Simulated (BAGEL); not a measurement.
# GeH2 (SMILES [GeH2]) at CASPT2(6,6)/6-31G(d) (density fitting with qzvpp-jkfit, spherical functions)

What is the energy change on altering one bond length of GeH2 at CASPT2(6,6)/6-31G* (density fitting with qzvpp-jkfit, spherical functions)? 

The results are computed with BAGEL 1.2.2.

4 further runs of the same task are left out: 1 that didn't finish, 3 set aside as unsound or not needed. Runs told in other sessions of the task aren't counted.

## 1. Starting point

GeH2 has 3 atoms, charge 0, and is taken as a singlet. As SMILES, `[GeH2]`. Geometry: relaxed at PBE0-D4/def2-TZVP.

Bond lengths: Ge1–H2 1.595 Å, Ge1–H3 1.594 Å. Angles: H2–Ge1–H3 90.6°.

## 2. The energy at CASPT2(6,6)/6-31G(d) (density fitting with qzvpp-jkfit, spherical functions)

Contents of job.json:

```json
{ "bagel" : [

{
  "title" : "molecule",
  "basis" : "6-31gs.json",
  "df_basis" : "qzvpp-jkfit",
  "angstrom" : true,
  "geometry" : [
    { "atom" : "Ge", "xyz" : [   -0.570100,    0.405100,   -0.263700 ] },
    { "atom" : "H", "xyz" : [    0.783000,    0.743600,    0.509000 ] },
    { "atom" : "H", "xyz" : [   -0.212900,   -1.148700,   -0.245300 ] }
  ]
},
{
  "title" : "hf",
  "charge" : 0
},
{
  "title" : "casscf",
  "nstate" : 1,
  "nact" : 6,
  "nclosed" : 14,
  "charge" : 0,
  "maxiter" : 200,
  "natocc" : true
},
{
  "title" : "print",
  "file" : "orbitals.molden",
  "orbitals" : true
},
{
  "title" : "smith",
  "method" : "caspt2",
  "ms" : true,
  "xms" : true,
  "sssr" : true,
  "shift" : 0.0,
  "ncore" : 9
}

]}
```

The basis set 6-31G* is read from a file made from the Basis Set Exchange's data (not shown).

Launch:

```console
$ BAGEL_NUM_THREADS=1 BAGEL job.json > job.out
```

Standard output:

```text
* using 1 threads per process

  ===============================================================
  ===============================================================

  *** Geometry ***

  { "atom" : "Ge", "xyz" : [     -1.077333,      0.765528,     -0.498321 ] },
  { "atom" : "H", "xyz" : [      1.479656,      1.405200,      0.961871 ] },
  { "atom" : "H", "xyz" : [     -0.402323,     -2.170728,     -0.463550 ] },

  Number of auxiliary basis functions:      302

  Since a DF basis is specified, we compute 2- and 3-index integrals:
    o Being stored without compression. Storage requirement is 0.003 GB

  Number of basis functions:       36
  Number of electrons      :       34

    * METHOD: MOLECULE                             0.06

  *** RHF ***

  === Nuclear Repulsion ===
    21.4737020281

      * DIIS with orbital gradients will be used.

  === RHF iteration (6-31gs.json) ===
      0      -2076.17180781          0.00512401           0.01
      1      -2076.18203471          0.00173919           0.01
      2      -2076.18308621          0.00070492           0.01
      3      -2076.18314334          0.00010622           0.01
      4      -2076.18315162          0.00003672           0.01
      5      -2076.18315278          0.00000344           0.01
      6      -2076.18315279          0.00000051           0.01
      7      -2076.18315279          0.00000005           0.01
      8      -2076.18315279          0.00000001           0.01
    * SCF iteration converged.

    * Permanent dipole moment:
           (   -0.061168,     0.043572,    -0.028281) a.u.

    * METHOD: HF                                   0.19

  ---------------------------
      CASSCF calculation
  ---------------------------

    * nstate   :      1
    * nclosed  :     14
    * nact     :      6
    * nvirt    :     16
  === CASSCF iteration (6-31gs.json) ===

    * Using the second-order algorithm

      0  0     -2076.19253629     1.72e-03      0.01

      1  0     -2076.21346261     1.64e-03      0.05

      2  0     -2076.23007305     1.35e-03      0.05

      3  0     -2076.23234157     2.15e-04      0.05

      4  0     -2076.23242846     7.54e-05      0.05

      5  0     -2076.23243797     3.90e-05      0.06

      6  0     -2076.23243959     2.04e-05      0.05

      7  0     -2076.23243990     9.91e-06      0.06

      8  0     -2076.23243996     4.61e-06      0.05

      9  0     -2076.23243997     2.09e-06      0.06

     10  0     -2076.23243998     9.39e-07      0.06

     11  0     -2076.23243998     4.18e-07      0.06

     12  0     -2076.23243998     1.86e-07      0.05

     13  0     -2076.23243998     8.23e-08      0.05

     14  0     -2076.23243998     3.65e-08      0.05

     15  0     -2076.23243998     1.61e-08      0.05

     16  0     -2076.23243998     7.13e-09      0.05

    * Second-order optimization converged. *

     guess   0:   closed 111...               open ......

  === FCI iteration ===

      0  0     -2076.18212859     1.11e-02      0.00
      1  0     -2076.22912514     3.47e-03      0.00
      2  0     -2076.23231887     6.99e-04      0.00
      3  0     -2076.23243171     1.62e-04      0.00
      4  0     -2076.23243939     4.74e-05      0.00
      5  0     -2076.23243995     9.79e-06      0.00
      6  0     -2076.23243997     2.20e-06      0.00
      7  0     -2076.23243998     5.46e-07      0.00
      8  0     -2076.23243998     1.15e-07      0.00
      9  0     -2076.23243998     1.93e-08      0.00
     10  0     -2076.23243998     3.35e-09      0.00
     11  0     -2076.23243998     6.53e-10      0.00
     12  0     -2076.23243998     1.35e-10      0.00
     13  0 *   -2076.23243998     3.00e-11      0.00

     * ci vector, state   0, <S^2> = -0.0000
       222...    -0.9701092750
       22.2..     0.1716998687
       2.2.2.     0.0743265627
       2.2..2     0.0561402719

    * METHOD: CASSCF                               0.89

    * METHOD: PRINT                                0.00

  === SMITH program ===

    * freezing 9 orbitals

    * Approximate memory requirement for SMITH calulation per MPI process:
      o Storage requirement for T-amplitude, lambda, and residual is 0.00 GB
      o Storage requirement for MO integrals is 0.00 GB
    * Calculating and saving rdm4f

    * Zeroth order energy : state  0       -2.7590994720

    * CASPT2 iteration is performed using redundant basis

      ---- iteration ----

        0    -0.19912091     0.00790986      0.01
        1    -0.19994167     0.00110155      0.01
        2    -0.19997194     0.00015866      0.01
        3    -0.19997231     0.00002102      0.01
        4    -0.19997232     0.00000414      0.01
        5    -0.19997232     0.00000061      0.02

      -------------------

    * CASPT2 energy : state  0    -2076.4324122950
        reference weight              0.9624314852

    * METHOD: SMITH                                0.18

  ===============================================================
```

It took 1.5 s on 1 thread of Arm Neoverse V2, shared host.

## 3. The distorted shape, same level

Contents of caspt2.json:

```json
{ "bagel": [

{
  "title": "molecule",
  "basis": "6-31gs.json",
  "df_basis": "qzvpp-jkfit",
  "angstrom": "true",
  "geometry": [
    { "atom": "Ge", "xyz": [   -0.623680,    0.638169,   -0.266460 ] },
    { "atom": "H", "xyz": [    0.729420,    0.976669,    0.506240 ] },
    { "atom": "H", "xyz": [   -0.212900,   -1.148700,   -0.245300 ] }
  ]
},
{ "title": "hf" },
{ "title": "casscf", "nstate": 1, "nact": 6, "nclosed": 14, "maxiter": 200, "natocc": "true" },
{ "title": "print", "file": "orbitals.molden", "orbitals": "true" },
{ "title": "smith", "method": "caspt2", "ms": "true", "xms": "true", "sssr": "true", "shift": 0.0, "ncore": 9 }

]}
```

The basis set 6-31G* is read from a file made from the Basis Set Exchange's data (not shown).

Launch:

```console
$ BAGEL_NUM_THREADS=1 BAGEL caspt2.json > caspt2.out
```

Standard output:

```text
* using 1 threads per process

  ===============================================================
  ===============================================================

  *** Geometry ***

  { "atom" : "Ge", "xyz" : [     -1.178584,      1.205965,     -0.503536 ] },
  { "atom" : "H", "xyz" : [      1.378404,      1.845637,      0.956655 ] },
  { "atom" : "H", "xyz" : [     -0.402323,     -2.170728,     -0.463550 ] },

  Number of auxiliary basis functions:      302

  Since a DF basis is specified, we compute 2- and 3-index integrals:
    o Being stored without compression. Storage requirement is 0.003 GB

  Number of basis functions:       36
  Number of electrons      :       34

    * METHOD: MOLECULE                             0.06

  *** RHF ***

  === Nuclear Repulsion ===
    20.0716311964

      * DIIS with orbital gradients will be used.

  === RHF iteration (6-31gs.json) ===
      0      -2076.15856289          0.00521802           0.01
      1      -2076.16998368          0.00186316           0.01
      2      -2076.17103168          0.00078386           0.01
      3      -2076.17114450          0.00017438           0.01
      4      -2076.17115806          0.00004649           0.01
      5      -2076.17115965          0.00000602           0.01
      6      -2076.17115966          0.00000141           0.01
      7      -2076.17115966          0.00000028           0.01
      8      -2076.17115966          0.00000005           0.01
      9      -2076.17115966          0.00000001           0.01
    * SCF iteration converged.

    * Permanent dipole moment:
           (   -0.000155,    -0.275687,    -0.031221) a.u.

    * METHOD: HF                                   0.19

  ---------------------------
      CASSCF calculation
  ---------------------------

    * nstate   :      1
    * nclosed  :     14
    * nact     :      6
    * nvirt    :     16
  === CASSCF iteration (6-31gs.json) ===

    * Using the second-order algorithm

      0  0     -2076.18775683     2.72e-03      0.01

      1  0     -2076.22077491     2.44e-03      0.06

      2  0     -2076.22493188     4.78e-04      0.05

      3  0     -2076.22504465     1.81e-04      0.06

      4  0     -2076.22505900     7.37e-05      0.06

      5  0     -2076.22506148     3.11e-05      0.05

      6  0     -2076.22506192     1.32e-05      0.05

      7  0     -2076.22506199     5.61e-06      0.05

      8  0     -2076.22506201     2.37e-06      0.05

      9  0     -2076.22506201     1.00e-06      0.05

     10  0     -2076.22506201     4.23e-07      0.06

     11  0     -2076.22506201     1.78e-07      0.05

     12  0     -2076.22506201     7.51e-08      0.05

     13  0     -2076.22506201     3.16e-08      0.05

     14  0     -2076.22506201     1.34e-08      0.04

     15  0     -2076.22506201     5.65e-09      0.04

    * Second-order optimization converged. *

     guess   0:   closed 111...               open ......

  === FCI iteration ===

      0  0     -2076.16992913     1.11e-02      0.00
      1  0     -2076.22106115     3.62e-03      0.00
      2  0     -2076.22490539     7.70e-04      0.00
      3  0     -2076.22505367     1.56e-04      0.00
      4  0     -2076.22506128     4.78e-05      0.00
      5  0     -2076.22506197     1.15e-05      0.00
      6  0     -2076.22506201     3.38e-06      0.00
      7  0     -2076.22506201     8.03e-07      0.00
      8  0     -2076.22506201     1.79e-07      0.00
      9  0     -2076.22506201     4.84e-08      0.00
     10  0     -2076.22506201     1.02e-08      0.00
     11  0     -2076.22506201     2.53e-09      0.00
     12  0     -2076.22506201     5.98e-10      0.00
     13  0     -2076.22506201     1.58e-10      0.00
     14  0 *   -2076.22506201     3.65e-11      0.00

     * ci vector, state   0, <S^2> = 0.0000
       222...     0.9656845497
       22.2..    -0.1528920319
       2.2.2.    -0.0981000698
       .22..2    -0.0705046662
       22..2.    -0.0651870788
       2ab.2.     0.0591765198
       2ba.2.     0.0591765198

    * METHOD: CASSCF                               0.81

    * METHOD: PRINT                                0.00

  === SMITH program ===

    * freezing 9 orbitals

    * Approximate memory requirement for SMITH calulation per MPI process:
      o Storage requirement for T-amplitude, lambda, and residual is 0.00 GB
      o Storage requirement for MO integrals is 0.00 GB
    * Calculating and saving rdm4f

    * Zeroth order energy : state  0       -2.6805783687

    * CASPT2 iteration is performed using redundant basis

      ---- iteration ----

        0    -0.19806714     0.00738534      0.01
        1    -0.19881196     0.00097919      0.01
        2    -0.19883711     0.00013935      0.01
        3    -0.19883740     0.00001806      0.01
        4    -0.19883741     0.00000344      0.01
        5    -0.19883741     0.00000048      0.01

      -------------------

    * CASPT2 energy : state  0    -2076.4238994151
        reference weight              0.9624035626

    * METHOD: SMITH                                0.17

  ===============================================================
```

Run time: 1.4 s. Hardware: 1 thread of Arm Neoverse V2, shared host.

## 4. Results

Level: CASPT2(6,6)/6-31G* (density fitting with qzvpp-jkfit, spherical functions), 9 core orbitals frozen.

| quantity | value |
| --- | --- |
| first shape: total energy | -2076.43241 Eh |
| distorted shape: total energy | -2076.42390 Eh |
| energy change with the Ge1–H3 bond stretched from 1.594 to 1.834 Å | 0.232 eV |

With the Ge1–H3 bond stretched from 1.594 to 1.834 Å the energy rises by 0.23 eV (22.4 kJ/mol). The first shape isn't relaxed at this level, so the change isn't measured from a minimum.
